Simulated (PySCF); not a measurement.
# C3H3BF2Se: core binding energies at several levels of theory, part 2 of 4

PySCF 2.14.0. Atoms count from 0.

### Step 5. Core-electron binding energies: PBE0, X2C

The job: settings as JSON, then the geometry in Å.

```
{"job": {"kind": "xps", "xc": "PBE0"}, "charge": 0, "multiplicity": 1}
F      2.629710     0.267954    -1.561393
B      1.998118    -0.214717    -0.501897
C      0.498707     0.051390    -0.329186
C     -0.399446    -0.276218     0.622845
F     -0.219644    -0.970341     1.725323
C     -1.708760     0.296433     0.225278
Se    -0.810540     1.013542    -1.395348
H      2.636704    -0.852934     0.302433
H     -2.092507     1.087393     0.886285
H     -2.494672    -0.440054     0.001960
```

Method: delta-SCF UKS PBE0, pcX-2 on the ionised atom, pcseg-1 elsewhere, spin-free X2C.

Standard output:

```text
ground state, core basis on atom 0 (F), 157 functions
  cycle   1  E = -2763.48196539  |g| = 6.15e-01
  cycle   2  E = -2763.34808574  |g| = 1.05e+00
  cycle   3  E = -2763.55202783  |g| = 1.01e-01
  cycle   4  E = -2763.55364895  |g| = 6.25e-02
  cycle   5  E = -2763.55456547  |g| = 1.42e-02
  cycle   6  E = -2763.55460508  |g| = 5.07e-03
  cycle   7  E = -2763.55460950  |g| = 1.03e-03
  cycle   8  E = -2763.55461358  |g| = 2.40e-04
  E(ground) = -2763.55684814 Eh
hole in F 1s of atom 0
  cycle   1  E = -2737.21689711  |g| = 2.60e+00
  cycle   2  E = -2737.13144717  |g| = 2.04e+00
  cycle   3  E = -2737.97754658  |g| = 4.94e-01
  cycle   4  E = -2737.99377034  |g| = 4.52e-01
  cycle   5  E = -2738.12112199  |g| = 4.55e-02
  cycle   6  E = -2738.12218065  |g| = 2.35e-02
  cycle   7  E = -2738.12248936  |g| = 5.04e-03
  cycle   8  E = -2738.12250485  |g| = 1.85e-03
  cycle   9  E = -2738.12250994  |g| = 9.64e-04
  cycle  10  E = -2738.12250975  |g| = 3.62e-04
  E(ion) = -2738.12477934 Eh   <S^2> = 0.7552   hole on atom = 1.000   binding energy = 692.042 eV
ground state, core basis on atom 1 (B), 157 functions
  cycle   1  E = -2763.50052674  |g| = 8.73e-02
  cycle   2  E = -2763.49942169  |g| = 1.12e-01
  cycle   3  E = -2763.50139310  |g| = 1.12e-02
  cycle   4  E = -2763.50140390  |g| = 6.70e-03
  cycle   5  E = -2763.50141480  |g| = 7.90e-04
  cycle   6  E = -2763.50141394  |g| = 2.25e-04
  E(ground) = -2763.50364824 Eh
hole in B 1s of atom 1
  cycle   1  E = -2755.84438741  |g| = 1.17e+00
  cycle   2  E = -2754.34357401  |g| = 1.81e+00
  cycle   3  E = -2756.05484230  |g| = 5.29e-01
  cycle   4  E = -2756.21972443  |g| = 2.68e-01
  cycle   5  E = -2756.26305293  |g| = 9.34e-02
  cycle   6  E = -2756.26725872  |g| = 3.97e-02
  cycle   7  E = -2756.26881629  |g| = 2.39e-02
  cycle   8  E = -2756.26969534  |g| = 1.85e-02
  cycle   9  E = -2756.27059670  |g| = 1.10e-02
  cycle  10  E = -2756.27074479  |g| = 6.79e-03
  cycle  11  E = -2756.27076558  |g| = 1.87e-03
  cycle  12  E = -2756.27076880  |g| = 8.17e-04
  cycle  13  E = -2756.27076963  |g| = 3.74e-04
  E(ion) = -2756.27300945 Eh   <S^2> = 1.2539   hole on atom = 1.000   binding energy = 196.756 eV
ground state, core basis on atom 2 (C), 157 functions
  cycle   1  E = -2763.50885406  |g| = 6.24e-02
  cycle   2  E = -2763.50864516  |g| = 4.05e-02
  cycle   3  E = -2763.50878318  |g| = 3.25e-02
  cycle   4  E = -2763.50902325  |g| = 5.26e-03
  cycle   5  E = -2763.50902971  |g| = 1.13e-03
  cycle   6  E = -2763.50902736  |g| = 1.82e-04
  E(ground) = -2763.51139855 Eh
hole in C 1s of atom 2
  cycle   1  E = -2752.25473769  |g| = 1.53e+00
  cycle   2  E = -2751.31595727  |g| = 2.00e+00
  cycle   3  E = -2752.75691167  |g| = 4.35e-01
  cycle   4  E = -2752.81872807  |g| = 2.36e-01
  cycle   5  E = -2752.83775849  |g| = 6.41e-02
  cycle   6  E = -2752.83964416  |g| = 9.40e-03
  cycle   7  E = -2752.83972341  |g| = 5.03e-03
  cycle   8  E = -2752.83975493  |g| = 3.13e-03
  cycle   9  E = -2752.83977504  |g| = 1.59e-03
  cycle  10  E = -2752.83978484  |g| = 7.50e-04
  cycle  11  E = -2752.83978527  |g| = 3.32e-04
  E(ion) = -2752.84212535 Eh   <S^2> = 0.7839   hole on atom = 1.000   binding energy = 290.326 eV
ground state, core basis on atom 3 (C), 157 functions
  cycle   1  E = -2763.51189527  |g| = 6.77e-02
  cycle   2  E = -2763.51128605  |g| = 6.10e-02
  cycle   3  E = -2763.51187634  |g| = 3.46e-02
  cycle   4  E = -2763.51217484  |g| = 7.91e-03
  cycle   5  E = -2763.51218898  |g| = 7.22e-04
  cycle   6  E = -2763.51218938  |g| = 1.40e-04
  E(ground) = -2763.51442885 Eh
hole in C 1s of atom 3
  cycle   1  E = -2752.16520995  |g| = 1.53e+00
  cycle   2  E = -2750.48679884  |g| = 2.37e+00
  cycle   3  E = -2752.58359033  |g| = 5.11e-01
  cycle   4  E = -2752.56100423  |g| = 5.43e-01
  cycle   5  E = -2752.74773069  |g| = 1.01e-01
  cycle   6  E = -2752.75135754  |g| = 5.53e-02
  cycle   7  E = -2752.75294103  |g| = 1.59e-02
  cycle   8  E = -2752.75308757  |g| = 4.89e-03
  cycle   9  E = -2752.75313446  |g| = 3.42e-03
  cycle  10  E = -2752.75317657  |g| = 2.20e-03
  cycle  11  E = -2752.75319009  |g| = 9.25e-04
  cycle  12  E = -2752.75319362  |g| = 3.98e-04
  E(ion) = -2752.75543272 Eh   <S^2> = 0.8148   hole on atom = 1.000   binding energy = 292.767 eV
ground state, core basis on atom 4 (F), 157 functions
  cycle   1  E = -2763.55492105  |g| = 1.12e-01
  cycle   2  E = -2763.55461236  |g| = 6.10e-02
  cycle   3  E = -2763.55476242  |g| = 5.25e-02
  cycle   4  E = -2763.55517226  |g| = 2.74e-03
  cycle   5  E = -2763.55517294  |g| = 8.68e-04
  cycle   6  E = -2763.55517362  |g| = 1.20e-04
  E(ground) = -2763.55761943 Eh
hole in F 1s of atom 4
  cycle   1  E = -2737.17796319  |g| = 2.60e+00
  cycle   2  E = -2736.62270921  |g| = 2.34e+00
  cycle   3  E = -2737.71465133  |g| = 8.03e-01
  cycle   4  E = -2737.92631290  |g| = 5.65e-01
  cycle   5  E = -2738.09672304  |g| = 6.90e-02
  cycle   6  E = -2738.09785183  |g| = 4.95e-02
  cycle   7  E = -2738.09913015  |g| = 6.49e-03
  cycle   8  E = -2738.09914952  |g| = 3.04e-03
  cycle   9  E = -2738.09915417  |g| = 1.14e-03
  cycle  10  E = -2738.09915507  |g| = 3.76e-04
  E(ion) = -2738.10155449 Eh   <S^2> = 0.7559   hole on atom = 1.000   binding energy = 692.695 eV
ground state, core basis on atom 5 (C), 157 functions
  cycle   1  E = -2763.50679136  |g| = 9.33e-02
  cycle   2  E = -2763.50558826  |g| = 1.13e-01
  cycle   3  E = -2763.50763488  |g| = 1.71e-02
  cycle   4  E = -2763.50767854  |g| = 6.01e-03
  cycle   5  E = -2763.50768799  |g| = 6.93e-04
  cycle   6  E = -2763.50768635  |g| = 3.08e-04
  E(ground) = -2763.51004234 Eh
hole in C 1s of atom 5
  cycle   1  E = -2752.22381987  |g| = 1.52e+00
  cycle   2  E = -2751.48715358  |g| = 1.86e+00
  cycle   3  E = -2752.71873538  |g| = 4.00e-01
  cycle   4  E = -2752.75766075  |g| = 2.77e-01
  cycle   5  E = -2752.79572480  |g| = 6.66e-02
  cycle   6  E = -2752.79759863  |g| = 2.11e-02
  cycle   7  E = -2752.79775062  |g| = 5.73e-03
  cycle   8  E = -2752.79777050  |g| = 1.95e-03
  cycle   9  E = -2752.79777892  |g| = 1.02e-03
  cycle  10  E = -2752.79777970  |g| = 6.61e-04
  cycle  11  E = -2752.79778053  |g| = 2.23e-04
  E(ion) = -2752.80013324 Eh   <S^2> = 0.7687   hole on atom = 1.000   binding energy = 291.431 eV
```

It took 74 s on 1 thread of Arm Neoverse V1, shared host; peak memory 0.64 GiB.

The holes in one table. −ε is the ground-state orbital energy:

```csv
hole,stands for,environment,ΔSCF (eV),−ε (eV),⟨S²⟩
F1s on F0,F0,fluorine bonded to B,692.04,674.9,0.755
B1s on B1,B1,"boron bonded to C, F, H",196.76 (doubtful),186.3,1.254
C1s on C2,C2,fully substituted alkene carbon,290.33,279.3,0.784
C1s on C3,C3,fully substituted alkene carbon bonded to F,292.77,281.8,0.815
F1s on F4,F4,vinylic fluorine,692.69,676.0,0.756
C1s on C5,C5,allylic sp3 CH2 bonded to Se,291.43,280.1,0.769
```

Doubtful: the ion did not converge, its hole moved, or its ⟨S²⟩ is well above 0.75.

### Step 6. Core holes by ΔSCF: PBE, X2C

The job, as its differences from that of step 5:

```diff
@@ -1,2 +1,2 @@
-{"job": {"kind": "xps", "xc": "PBE0"}, "charge": 0, "multiplicity": 1}
+{"job": {"kind": "xps", "xc": "PBE"}, "charge": 0, "multiplicity": 1}
 F      2.629710     0.267954    -1.561393
```

Level: delta-SCF UKS PBE, pcX-2 on the ionised atom, pcseg-1 elsewhere, spin-free X2C.

Standard output:

```text
ground state, core basis on atom 0 (F), 157 functions
  cycle   1  E = -2763.40437728  |g| = 6.42e-01
  cycle   2  E = -2763.05467144  |g| = 1.46e+00
  cycle   3  E = -2763.46555555  |g| = 2.67e-01
  cycle   4  E = -2763.48071944  |g| = 1.16e-01
  cycle   5  E = -2763.48397980  |g| = 4.74e-02
  cycle   6  E = -2763.48443802  |g| = 1.53e-02
  cycle   7  E = -2763.48448994  |g| = 4.55e-03
  cycle   8  E = -2763.48449602  |g| = 1.43e-03
  cycle   9  E = -2763.48449777  |g| = 4.59e-04
  E(ground) = -2763.48759613 Eh
hole in F 1s of atom 0
  cycle   1  E = -2737.15254823  |g| = 2.61e+00
  cycle   2  E = -2736.15022992  |g| = 2.51e+00
  cycle   3  E = -2737.51965253  |g| = 8.70e-01
  cycle   4  E = -2737.38728169  |g| = 9.51e-01
  cycle   5  E = -2738.03958463  |g| = 1.71e-01
  cycle   6  E = -2737.97474877  |g| = 3.63e-01
  cycle   7  E = -2738.05343367  |g| = 1.21e-01
  cycle   8  E = -2738.06412516  |g| = 3.24e-02
  cycle   9  E = -2738.06459243  |g| = 1.51e-02
  cycle  10  E = -2738.06471250  |g| = 3.47e-03
  cycle  11  E = -2738.06471831  |g| = 1.73e-03
  cycle  12  E = -2738.06471955  |g| = 4.01e-04
  E(ion) = -2738.06787360 Eh   <S^2> = 0.7549   hole on atom = 1.000   binding energy = 691.706 eV
ground state, core basis on atom 1 (B), 157 functions
  cycle   1  E = -2763.43127011  |g| = 9.40e-02
  cycle   2  E = -2763.42826894  |g| = 1.54e-01
  cycle   3  E = -2763.43209203  |g| = 2.34e-02
  cycle   4  E = -2763.43209110  |g| = 1.98e-02
  cycle   5  E = -2763.43219148  |g| = 3.72e-03
  cycle   6  E = -2763.43219723  |g| = 9.54e-04
  cycle   7  E = -2763.43219675  |g| = 2.33e-04
  E(ground) = -2763.43529302 Eh
hole in B 1s of atom 1
  cycle   1  E = -2755.79323529  |g| = 1.18e+00
  cycle   2  E = -2753.55464264  |g| = 2.19e+00
  cycle   3  E = -2755.96076799  |g| = 5.89e-01
  cycle   4  E = -2755.55857367  |g| = 8.50e-01
  cycle   5  E = -2756.17670945  |g| = 2.65e-01
  cycle   6  E = -2756.21456229  |g| = 1.46e-01
  cycle   7  E = -2756.22059882  |g| = 8.96e-02
  cycle   8  E = -2756.22462113  |g| = 5.29e-02
  cycle   9  E = -2756.22633414  |g| = 2.57e-02
  cycle  10  E = -2756.22677865  |g| = 1.79e-02
  cycle  11  E = -2756.22695153  |g| = 3.86e-03
  cycle  12  E = -2756.22695503  |g| = 2.48e-03
  cycle  13  E = -2756.22695645  |g| = 1.62e-03
  cycle  14  E = -2756.22695855  |g| = 4.67e-04
  E(ion) = -2756.23007123 Eh   <S^2> = 1.1594   hole on atom = 1.000   binding energy = 196.064 eV
ground state, core basis on atom 2 (C), 157 functions
  cycle   1  E = -2763.43843515  |g| = 7.78e-02
  cycle   2  E = -2763.43735593  |g| = 7.46e-02
  cycle   3  E = -2763.43771319  |g| = 6.35e-02
  cycle   4  E = -2763.43856877  |g| = 2.15e-02
  cycle   5  E = -2763.43869032  |g| = 3.54e-03
  cycle   6  E = -2763.43869091  |g| = 8.01e-04
  cycle   7  E = -2763.43868912  |g| = 2.54e-04
  E(ground) = -2763.44196200 Eh
hole in C 1s of atom 2
  cycle   1  E = -2752.20165764  |g| = 1.54e+00
  cycle   2  E = -2750.35804850  |g| = 2.49e+00
  cycle   3  E = -2752.62988692  |g| = 6.00e-01
  cycle   4  E = -2752.70648849  |g| = 4.75e-01
  cycle   5  E = -2752.77503185  |g| = 1.56e-01
  cycle   6  E = -2752.78605348  |g| = 3.37e-02
  cycle   7  E = -2752.78656827  |g| = 1.71e-02
  cycle   8  E = -2752.78668631  |g| = 7.71e-03
  cycle   9  E = -2752.78671611  |g| = 2.71e-03
  cycle  10  E = -2752.78671937  |g| = 8.76e-04
  cycle  11  E = -2752.78672001  |g| = 4.86e-04
  E(ion) = -2752.78995226 Eh   <S^2> = 0.7725   hole on atom = 1.000   binding energy = 289.856 eV
ground state, core basis on atom 3 (C), 157 functions
  cycle   1  E = -2763.44135104  |g| = 8.41e-02
  cycle   2  E = -2763.43848399  |g| = 1.13e-01
  cycle   3  E = -2763.44030669  |g| = 7.15e-02
  cycle   4  E = -2763.44159580  |g| = 2.99e-02
  cycle   5  E = -2763.44178604  |g| = 2.34e-03
  cycle   6  E = -2763.44178580  |g| = 6.45e-04
  cycle   7  E = -2763.44178513  |g| = 2.86e-04
  E(ground) = -2763.44490212 Eh
hole in C 1s of atom 3
  cycle   1  E = -2752.11783734  |g| = 1.54e+00
  cycle   2  E = -2746.94495292  |g| = 3.37e+00
  cycle   3  E = -2751.64226445  |g| = 1.50e+00
  cycle   4  E = -2752.54763254  |g| = 6.42e-01
  cycle   5  E = -2752.63465394  |g| = 4.09e-01
  cycle   6  E = -2752.67955857  |g| = 2.17e-01
  cycle   7  E = -2752.70171037  |g| = 8.01e-02
  cycle   8  E = -2752.70500912  |g| = 3.47e-02
  cycle   9  E = -2752.70560394  |g| = 7.75e-03
  cycle  10  E = -2752.70562694  |g| = 4.63e-03
  cycle  11  E = -2752.70563937  |g| = 9.81e-04
  cycle  12  E = -2752.70564110  |g| = 3.68e-04
  E(ion) = -2752.70875758 Eh   <S^2> = 0.7869   hole on atom = 1.000   binding energy = 292.145 eV
ground state, core basis on atom 4 (F), 157 functions
  cycle   1  E = -2763.48446269  |g| = 1.41e-01
  cycle   2  E = -2763.48305777  |g| = 1.08e-01
  cycle   3  E = -2763.48319647  |g| = 1.02e-01
  cycle   4  E = -2763.48469655  |g| = 2.26e-02
  cycle   5  E = -2763.48483753  |g| = 2.66e-03
  cycle   6  E = -2763.48484425  |g| = 1.68e-03
  cycle   7  E = -2763.48484337  |g| = 1.91e-04
  E(ground) = -2763.48821409 Eh
hole in F 1s of atom 4
  cycle   1  E = -2737.11506269  |g| = 2.62e+00
  cycle   2  E = -2734.78535391  |g| = 2.95e+00
  cycle   3  E = -2736.67391194  |g| = 1.43e+00
  cycle   4  E = -2737.74908282  |g| = 7.24e-01
  cycle   5  E = -2738.00501218  |g| = 2.46e-01
  cycle   6  E = -2738.03239947  |g| = 1.33e-01
  cycle   7  E = -2738.04087919  |g| = 2.74e-02
  cycle   8  E = -2738.04112385  |g| = 1.57e-02
  cycle   9  E = -2738.04123621  |g| = 5.05e-03
  cycle  10  E = -2738.04124950  |g| = 1.61e-03
  cycle  11  E = -2738.04125186  |g| = 6.46e-04
  cycle  12  E = -2738.04125215  |g| = 2.19e-04
  E(ion) = -2738.04456796 Eh   <S^2> = 0.7547   hole on atom = 1.000   binding energy = 692.357 eV
ground state, core basis on atom 5 (C), 157 functions
  cycle   1  E = -2763.43666255  |g| = 9.99e-02
  cycle   2  E = -2763.43374139  |g| = 1.47e-01
  cycle   3  E = -2763.43725411  |g| = 3.55e-02
  cycle   4  E = -2763.43737722  |g| = 2.07e-02
  cycle   5  E = -2763.43749499  |g| = 3.12e-03
  cycle   6  E = -2763.43749657  |g| = 1.25e-03
  cycle   7  E = -2763.43749657  |g| = 1.85e-04
  E(ground) = -2763.44076113 Eh
hole in C 1s of atom 5
  cycle   1  E = -2752.17022101  |g| = 1.53e+00
  cycle   2  E = -2749.05320945  |g| = 2.70e+00
  cycle   3  E = -2751.02772513  |g| = 1.36e+00
  cycle   4  E = -2752.53323492  |g| = 5.65e-01
  cycle   5  E = -2752.69480027  |g| = 3.22e-01
  cycle   6  E = -2752.73050455  |g| = 1.75e-01
  cycle   7  E = -2752.74257910  |g| = 6.12e-02
  cycle   8  E = -2752.74381209  |g| = 3.64e-02
  cycle   9  E = -2752.74454217  |g| = 8.18e-03
  cycle  10  E = -2752.74457644  |g| = 1.92e-03
  cycle  11  E = -2752.74457889  |g| = 6.56e-04
  cycle  12  E = -2752.74457889  |g| = 3.50e-04
  E(ion) = -2752.74784469 Eh   <S^2> = 0.7642   hole on atom = 1.000   binding energy = 290.969 eV
```

Run time: 33 s. Hardware: 1 thread of Arm Neoverse V1, shared host; peak memory 0.52 GiB.

The holes in one table. −ε is the ground-state orbital energy:

```csv
hole,stands for,environment,ΔSCF (eV),−ε (eV),⟨S²⟩
F1s on F0,F0,fluorine bonded to B,691.71,660.9,0.755
B1s on B1,B1,"boron bonded to C, F, H",196.06 (doubtful),178.5,1.159
C1s on C2,C2,fully substituted alkene carbon,289.86,269.9,0.773
C1s on C3,C3,fully substituted alkene carbon bonded to F,292.15,272.3,0.787
F1s on F4,F4,vinylic fluorine,692.36,661.9,0.755
C1s on C5,C5,allylic sp3 CH2 bonded to Se,290.97,270.7,0.764
```

Doubtful: the ion did not converge, its hole moved, or its ⟨S²⟩ is well above 0.75.

(Part 2 of 4 ends here.)
